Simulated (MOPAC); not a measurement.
**CH3BFN (SMILES C#[N+][BH2-]F): PM7-HH**

Aim: the adiabatic electron affinity of CH3BFN at PM7-HH, from 2 runs. 

The results are computed with MOPAC 23.2.5.

5 further runs of the same task are left out: 1 that didn't finish, 4 set aside as unsound or not needed.

## (1) Starting point

CH3BFN has 7 atoms, charge 0, and is taken as a singlet. As SMILES, `C#[N+][BH2-]F`. The coordinates come from a GFN2-xTB relaxation. The run starts from this shape.

Bond lengths: C1–N2 1.144 Å, N2–B3 1.502 Å, B3–F4 1.390 Å, C1–H5 1.055 Å, B3–H6 1.193 Å, B3–H7 1.192 Å. Angles: C1–N2–B3 175.1°, N2–B3–F4 105.3°, N2–C1–H5 179.1°, N2–B3–H6 105.1°, N2–B3–H7 105.1°, F4–B3–H6 112.4°, F4–B3–H7 112.5°, H6–B3–H7 115.4°.

## (2) A structure relaxation at PM7-HH

mol.sdf

```

     RDKit          3D

  7  6  0  0  0  0  0  0  0  0999 V2000
   -1.2919    0.7970   -0.6790 C   0  0  0  0  0  0  0  0  0  0  0  0
   -0.3662    0.3189   -0.2073 N   0  0  0  0  0  0  0  0  0  0  0  0
    0.7884   -0.4214    0.4045 B   0  0  0  0  0  0  0  0  0  0  0  0
    0.3921   -1.7536    0.4382 F   0  0  0  0  0  0  0  0  0  0  0  0
   -2.1385    1.2519   -1.1146 H   0  0  0  0  0  0  0  0  0  0  0  0
    0.9126    0.0444    1.4955 H   0  0  0  0  0  0  0  0  0  0  0  0
    1.7037   -0.2371   -0.3373 H   0  0  0  0  0  0  0  0  0  0  0  0
  2  1  3  0
  3  2  1  0
  4  3  1  0
  5  1  1  0
  6  3  1  0
  7  3  1  0
M  CHG  2   2   1   3  -1
M  END
$$$$
```

mol.mop

```
CYCLES=200 LBFGS GNORM=0.05 PM7-HH AUX(PRECISION=6) T=10M THREADS=1


C  -1.29190 1  0.79700 1 -0.67900 1
N  -0.36620 1  0.31890 1 -0.20730 1
B   0.78840 1 -0.42140 1  0.40450 1
F   0.39210 1 -1.75360 1  0.43820 1
H  -2.13850 1  1.25190 1 -1.11460 1
H   0.91260 1  0.04440 1  1.49550 1
H   1.70370 1 -0.23710 1 -0.33730 1
```

On the command line:

```sh
$ obabel mol.sdf -omop -xk "CYCLES=200 LBFGS GNORM=0.05 PM7-HH AUX(PRECISION=6) T=10M THREADS=1" -O mol.mop
$ mopac mol.mop
```

mol.out:

```text
MOPAC v23.2.5
PM7-HH CALCULATION RESULTS
[...]
 *  GNORM      - EXIT WHEN GRADIENT NORM DROPS BELOW 0.050
[...]
           Empirical Formula: C H3 N B F  =     7 atoms
      MOLECULAR POINT GROUP   :   Cs
[...]
 CYCLE:     1 TIME:   0.000 TIME LEFT: 10.00M  GRAD.:    48.608 HEAT: -65.53441
[...]
 CYCLE:    33 TIME:   0.000 TIME LEFT: 10.00M  GRAD.:     0.049 HEAT: -69.14465
[...]
     HERBERTS TEST WAS SATISFIED IN BFGS
     SCF FIELD WAS ACHIEVED
[...]
          FINAL HEAT OF FORMATION =        -69.14465 KCAL/MOL =    -289.30122 KJ/MOL
          COSMO AREA              =         96.85 SQUARE ANGSTROMS
          COSMO VOLUME            =         77.27 CUBIC ANGSTROMS
          GRADIENT NORM           =          0.04906          =       0.01854 PER ATOM
          IONIZATION POTENTIAL    =         10.164225 EV
          HOMO LUMO ENERGIES (EV) =        -10.164 -0.615
          NO. OF FILLED LEVELS    =         11
          MOLECULAR WEIGHT        =         58.8498         POINT GROUP:  Cs
[...]
                             CARTESIAN COORDINATES
   1    C       -1.336606853     0.814847929    -0.701186194
   2    N       -0.432499635     0.286377749    -0.229974914
   3    B        0.719659684    -0.444434956     0.378549455
   4    F        0.412269138    -1.811545227     0.455603176
   5    H       -2.158478200     1.301194554    -1.130419765
   6    H        1.037347184     0.055136778     1.451166631
   7    H        1.758508837    -0.201476709    -0.223738309
           Empirical Formula: C H3 N B F  =     7 atoms
      MOLECULAR POINT GROUP   :   Cs
[...]
              NET ATOMIC CHARGES AND DIPOLE CONTRIBUTIONS
  ATOM NO.   TYPE          CHARGE      No. of ELECS.   s-Pop       p-Pop
    1          C           0.023428        3.9766     1.13116     2.84542
    2          N           0.053161        4.9468     1.57963     3.36721
    3          B          -0.174970        3.1750     0.62506     2.54991
    4          F          -0.354198        7.3542     1.95702     5.39718
    5          H           0.252339        0.7477     0.74766
    6          H           0.100121        0.8999     0.89988
    7          H           0.100120        0.8999     0.89988
 DIPOLE           X         Y         Z       TOTAL
 POINT-CHG.    -2.839     5.127    -2.011     6.196
 HYBRID        -0.594    -0.173    -0.229     0.660
 SUM           -3.433     4.954    -2.240     6.430
[...]
 * JOB ENDED NORMALLY *
[...]
```

It took 0.04 s on 1 thread of Intel Xeon 6975P-C (Granite Rapids), shared host.

Steps, from the record of the run:

```
step  energy from the first frame kept (eV)  largest force (eV/Å)
   0                                 0.0000                1.1175
   2                                -0.0791                0.5575
   4                                -0.0071                1.3905
   6                                -0.0928                0.4657
   8                                -0.1377                0.5779
  10                                -0.1490                0.2071
  12                                -0.1496                0.2069
  14                                -0.1500                0.1297
  16                                -0.1506                0.0762
  18                                -0.1517                0.3861
  20                                -0.1535                0.0816
  22                                -0.1551                0.1414
  24                                -0.1507                0.7248
  26                                -0.1562                0.0684
  28                                -0.1566                0.0063
  30                                -0.1566                0.0041
  32                                -0.1566                0.0011
```

After the run. Bond lengths: C1–N2 1.148 Å, N2–B3 1.494 Å, B3–F4 1.403 Å, C1–H5 1.047 Å, B3–H6 1.225 Å, B3–H7 1.225 Å. Angles: C1–N2–B3 178.1°, N2–B3–F4 109.3°, N2–C1–H5 179.7°, N2–B3–H6 110.9°, N2–B3–H7 110.9°, F4–B3–H6 114.0°, F4–B3–H7 113.9°, H6–B3–H7 97.4°.

## (3) The doublet anion

mol.sdf is that of step 2.

ch3bfn.mop

```
PM7-HH GNORM=0.05 UHF LBFGS CYCLES=200 CHARGE=-1 AUX(PRECISION=6) T=10M THREADS=1


C  -1.29190 1  0.79700 1 -0.67900 1
N  -0.36620 1  0.31890 1 -0.20730 1
B   0.78840 1 -0.42140 1  0.40450 1
F   0.39210 1 -1.75360 1  0.43820 1
H  -2.13850 1  1.25190 1 -1.11460 1
H   0.91260 1  0.04440 1  1.49550 1
H   1.70370 1 -0.23710 1 -0.33730 1
```

On the command line:

```sh
$ obabel mol.sdf -omop -xk "PM7-HH GNORM=0.05 UHF LBFGS CYCLES=200 CHARGE=-1 AUX(PRECISION=6) T=10M THREADS=1" -O ch3bfn.mop
$ mopac ch3bfn.mop
```

ch3bfn.out:

```text
MOPAC v23.2.5
PM7-HH CALCULATION RESULTS
[...]
 *  GNORM      - EXIT WHEN GRADIENT NORM DROPS BELOW 0.050
[...]
           Empirical Formula: C H3 N B F  =     7 atoms
      MOLECULAR POINT GROUP   :   Cs
[...]
 CYCLE:     1 TIME:   0.000 TIME LEFT: 10.00M  GRAD.:   206.119 HEAT: -86.19085
[...]
 CYCLE:    40 TIME:   0.000 TIME LEFT: 10.00M  GRAD.:     0.047 HEAT: -98.81756
[...]
     HERBERTS TEST WAS SATISFIED IN BFGS
     SCF FIELD WAS ACHIEVED
[...]
          FINAL HEAT OF FORMATION =        -98.81756 KCAL/MOL =    -413.45266 KJ/MOL
          COSMO AREA              =         96.51 SQUARE ANGSTROMS
          COSMO VOLUME            =         78.59 CUBIC ANGSTROMS
          GRADIENT NORM           =          0.04742          =       0.01792 PER ATOM
          IONIZATION POTENTIAL    =          2.256278 EV
          ALPHA SOMO LUMO (EV)    =         -2.256  6.652
          BETA  SOMO LUMO (EV)    =         -4.790  6.310
          NO. OF ALPHA ELECTRONS  =         12
          NO. OF BETA  ELECTRONS  =         11
          MOLECULAR WEIGHT        =         58.8498         POINT GROUP:  Cs
[...]
                             CARTESIAN COORDINATES
   1    C       -1.254268473     0.905788261    -0.680016513
   2    N       -0.178672352     0.740593086    -0.189634902
   3    B        0.701360077    -0.359624936     0.357998458
   4    F        0.099049379    -1.654152455     0.296610156
   5    H       -2.191255275     0.788173967    -1.067317967
   6    H        1.044234936    -0.079673019     1.495174240
   7    H        1.779752027    -0.341004676    -0.212813303
           Empirical Formula: C H3 N B F  =     7 atoms
      MOLECULAR POINT GROUP   :   Cs
[...]
              NET ATOMIC CHARGES AND DIPOLE CONTRIBUTIONS
  ATOM NO.   TYPE          CHARGE      No. of ELECS.   s-Pop       p-Pop
    1          C          -0.312001        4.3120     1.11571     3.19630
    2          N          -0.253163        5.2532     1.63781     3.61536
    3          B          -0.303306        3.3033     0.62970     2.67361
    4          F          -0.423060        7.4231     1.95842     5.46464
    5          H           0.151957        0.8480     0.84804
    6          H           0.069767        0.9302     0.93023
    7          H           0.069807        0.9302     0.93019
 DIPOLE           X         Y         Z       TOTAL
 POINT-CHG.    -0.388     0.944    -0.314     1.068
 HYBRID        -0.760    -0.888    -0.193     1.185
 SUM           -1.149     0.056    -0.507     1.257
[...]
                    (S**2)  =    0.752234
[...]
 * JOB ENDED NORMALLY *
[...]
```

It took 0.06 s on 1 thread of Intel Xeon 6975P-C (Granite Rapids), shared host.

Step by step:

```
step  energy from the first frame kept (eV)  largest force (eV/Å)
   0                                 0.0000                6.5920
   2                                -0.1823                1.3680
   4                                -0.0377                5.9064
   6                                -0.2956                1.0000
   8                                -0.3764                1.9121
  10                                -0.4247                0.4116
  12                                -0.4403                0.7783
  14                                -0.4603                0.4988
  16                                -0.4841                0.4828
  18                                -0.4993                0.8629
  20                                -0.5100                0.4752
  22                                -0.5238                0.2431
  24                                -0.5301                0.5627
  26                                -0.5413                0.2365
  28                                -0.5461                0.1824
  30                                -0.5474                0.0624
  32                                -0.5475                0.0263
  34                                -0.5475                0.0036
  36                                -0.5475                0.0030
  38                                -0.5475                0.0021
  39                                -0.5475                0.0013
```

After the run. Bond lengths: C1–N2 1.194 Å, N2–B3 1.512 Å, B3–F4 1.429 Å, C1–H5 1.021 Å, B3–H6 1.220 Å, B3–H7 1.220 Å. Angles: C1–N2–B3 140.7°, N2–B3–F4 113.5°, N2–C1–H5 165.3°, N2–B3–H6 109.5°, N2–B3–H7 109.5°, F4–B3–H6 111.5°, F4–B3–H7 111.5°, H6–B3–H7 100.6°.

## (4) Results

At PM7-HH:

| quantity | value |
| --- | --- |
| singlet CH3BFN: dipole moment | 6.43 D |
| singlet CH3BFN: HOMO energy | -10.16 eV |
| singlet CH3BFN: LUMO energy | -0.61 eV |
| singlet CH3BFN: HOMO–LUMO gap | 9.55 eV |
| singlet CH3BFN: heat of formation | -69.1 kcal/mol |
| doublet anion: HOMO energy (over α and β) | -2.26 eV |
| doublet anion: LUMO energy (over α and β) | 6.31 eV |
| doublet anion: heat of formation | -98.8 kcal/mol |
| doublet anion: ⟨S²⟩ | 0.752 |
| adiabatic electron affinity (to the doublet anion, no zero-point term) | 1.287 eV |

The adiabatic electron affinity (to the doublet anion, no zero-point term) is 1.29 eV (124 kJ/mol). The optimisation (singlet CH3BFN) took 32 steps and changed the energy by -0.157 eV. The optimisation (doublet anion) took 39 steps and changed the energy by -0.548 eV.
